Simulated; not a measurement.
# YTe: the cost of one run

Method: DFT r2SCAN, scalar-relativistic, plane waves, PAW.

## Step 1: The structure to begin with

Symmetry: Fm-3m, No. 225, cubic system. The conventional cell has a = 5.759 Å, b = 5.759 Å, c = 5.759 Å, α = 90.00°, β = 90.00°, γ = 90.00°. Y (site symmetry m-3m) has 6 Se at 2.88 Å in its first shell of neighbours. Around Se (site symmetry m-3m) lie 6 Y at 2.88 Å.

Coordinates:

```xyz
2
Lattice="0.0000 2.8795 2.8795 2.8795 0.0000 2.8795 2.8795 2.8795 0.0000" Properties=species:S:1:pos:R:3 pbc="T T T"
Y     0.0000    0.0000    0.0000
Se    2.8795    2.8795    2.8795
```

This cell was relaxed beforehand with the same method: volume 23.88 Å³/atom, gap on the mesh none (metal).

## Step 2: Swap Se → Te

The start of YTe: fractional positions of relaxed YSe, cell scaled by 1.040, a guess from tabulated radii.

## Step 3: Probe: one point at the start (YTe)

input.yaml

```yaml
crystal:
  lattice:
    - [0.0, 2.9941332817, 2.9941332817]
    - [2.9941332817, 0.0, 2.9941332817]
    - [2.9941332817, 2.9941332817, 0.0]
  atoms:
    - { symbol: "Y", position: [0.0, 0.0, 0.0] }
    - { symbol: Te, position: [0.5, 0.5, 0.5] }
basis:
  ecutwfc: 500
kpoints:
  mp_grid: { grid: [6, 6, 6] }
hamiltonian:
  xc: r2scan
scf:
  occupations: { method: gaussian, width: 0.1 }
output:
  forces: true
  stress: true
  eigenvalues: true
```

Run with:

```bash
$ dft run input.yaml --threads 1 --pin off --max-ram 2560MiB --backend cpu --events-out ev --progress --plain --runs-dir out
```

Q: Estimate wall time and peak memory on 1 thread of Arm Neoverse V2, shared host.

About 3.1 s, with a peak of 0.44 GiB.
